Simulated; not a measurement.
Predict the output of the script below (the DFT code, driven from Python).

The script, `ybpd.py`:
```python
import dft as az
from ase import Atoms
from ase.build import surface
import numpy as np

atoms = Atoms(
    ["Yb", "Pd"],
    scaled_positions=[
        [0.5, 0.5, 0.5],
        [0.0, 0.0, 0.0],
    ],
    cell=[
        [3.447, 0.0, 0.0],
        [0.0, 3.447, 0.0],
        [0.0, 0.0, 3.447],
    ],
    pbc=True,
)
slab = surface(atoms, (0, 0, 1), 3, vacuum=6.0)
slab.pbc = True

print(slab.get_chemical_formula(), "area {:.3f} A^2, cell height {:.2f} A".format(np.linalg.norm(np.cross(slab.cell[0], slab.cell[1])), slab.cell[2, 2]))


def common(structure):
    return (
        az.Crystal.from_ase(structure).calculation()
        .functional("pbesol")
        .basis(630)
        .occupations("methfessel_paxton")
        .scf(tolerance=1e-05)
    )


job = (
    common(slab)
    .kpoints(5, 5, 1)
    .electric_field(axis=3, dipole_correction=True)
    .potential()
    .forces()
)
result = job.run()
r = result.report

print(f"slab free energy {r['free_energy_ev']:.4f} eV, Fermi level {r['fermi_energy_ev']:.3f} eV")
for key, value in r["work_function"].items():
    if isinstance(value, float):
        print(f"{key:34s} {value:12.5f}")

v = result.potential()
profile = (v.v_es_ev + (0 if v.v_field_ev is None else v.v_field_ev)).mean(axis=(0, 1))
height = result.lattice.cell_ang[2][2]
print("z (A)   planar potential less the Fermi level (eV)")
for i in range(0, len(profile), max(len(profile) // 24, 1)):
    print(f"{i * height / len(profile):6.2f} {profile[i] - r['fermi_energy_ev']:9.3f}")
```

`python ybpd.py` gives:
```text
Pd3Yb3 area 11.882 A^2, cell height 20.62 A
DeckWarning: scf.convergence.dr2_threshold = 1e-5 eV is looser than this run's default, which is 1e-7 eV or tighter. The error in the forces grows as the threshold's square root, so leave the key out unless less accurate forces are enough
RunWarning: iter 2: the vacuum level on the + side of the slab (outward normal along +`efield.axis`) lies 0.44 eV below the Fermi level, so electrons leave the slab for the vacuum. This alone does not stop the SCF, which may recover; if it does not, damp the [...]
RunWarning: efield: at this solve's end the planar-averaged density reaches 3.57e-4 e/Å³ inside the ramp window [0.9015, 0.0985] (bound 1e-5 e/Å³); the window's nearer edge stands 3.97 Å from this solve's nearest atom along the axis. Its work functions, free [...]
RunWarning: The output density's exchange-correlation potential varies sharply where the density is thin. Do not read a vacuum level from v_tot or v_xc, or from such a field of the output density. On a cell that repeats whose density bears no net charge and [...]
slab free energy -61751.3323 eV, Fermi level 6.441 eV
ramp_position                           0.95000
ramp_width                              0.10000
amplitude_v_ang                         0.00000
dipole_field_v_ang                      0.08259
dipole_moment_e_ang                     0.11181
phi_plus_ev                             3.10903
phi_minus_ev                            4.81725
vacuum_level_plus_ev                    9.54981
vacuum_level_minus_ev                  11.25803
flatness_plus_ev_ang                    0.03970
flatness_minus_ev_ang                   0.00328
ramp_density_extremum_e_ang3            0.00036
ramp_density_minimum_e_ang3             0.00000
ramp_density_bound_e_ang3               0.00001
ramp_density_effective_e_ang3           0.00036
plane_spacing_ang                       0.11454
z (A)   planar potential less the Fermi level (eV)
  0.00     3.967
  0.80     4.628
  1.60     4.816
  2.41     4.814
  3.21     4.797
  4.01     4.667
  4.81     3.586
  5.61    -5.072
  6.41    -6.131
  7.22    -7.257
  8.02   -10.138
  8.82    -4.993
  9.62    -9.039
 10.42    -4.979
 11.23   -11.790
 12.03    -4.477
 12.83    -9.685
 13.63    -4.526
 14.43   -11.545
 15.23    -6.511
 16.04     0.891
 16.84     2.562
 17.64     2.996
 18.44     3.094
 19.24     3.113
 20.04     3.494
```
(Warnings from the package without file and line, shortened.)

Reading the output:
- These settings explore the input space; cutoff and mesh may be short of convergence.
- Semilocal functionals put the nearly full 4f shell of Yb too close to the Fermi level.
- The density doesn't vanish in the vacuum (a short gap or a low cutoff), which blurs the vacuum level.
- For a metal this k-point mesh is coarse: on a finer one energies can move by several to tens of meV an atom and pressures by half a GPa or more, differences at one mesh by less.
- Only differences from the Fermi energy are physical; the zero of the scale is a convention.
- The starting cell is as deposited in a crystallographic database; the results hold for this polymorph, which needn't be the stable one.
- The slab is thin and cut from the structure as given; a cut can leave two unlike or polar faces, and the surface energy is then their mean. Miller indices refer to the vectors of the cell as typed, and the lattice isn't relaxed for this functional, so relaxation and surface energy can hold strain.
- Timing: 87 s on 1 thread of Arm Neoverse V1 (shared host), peak memory 0.74 GiB.

(Lines on the test bed's own set-up are left out of the output.)
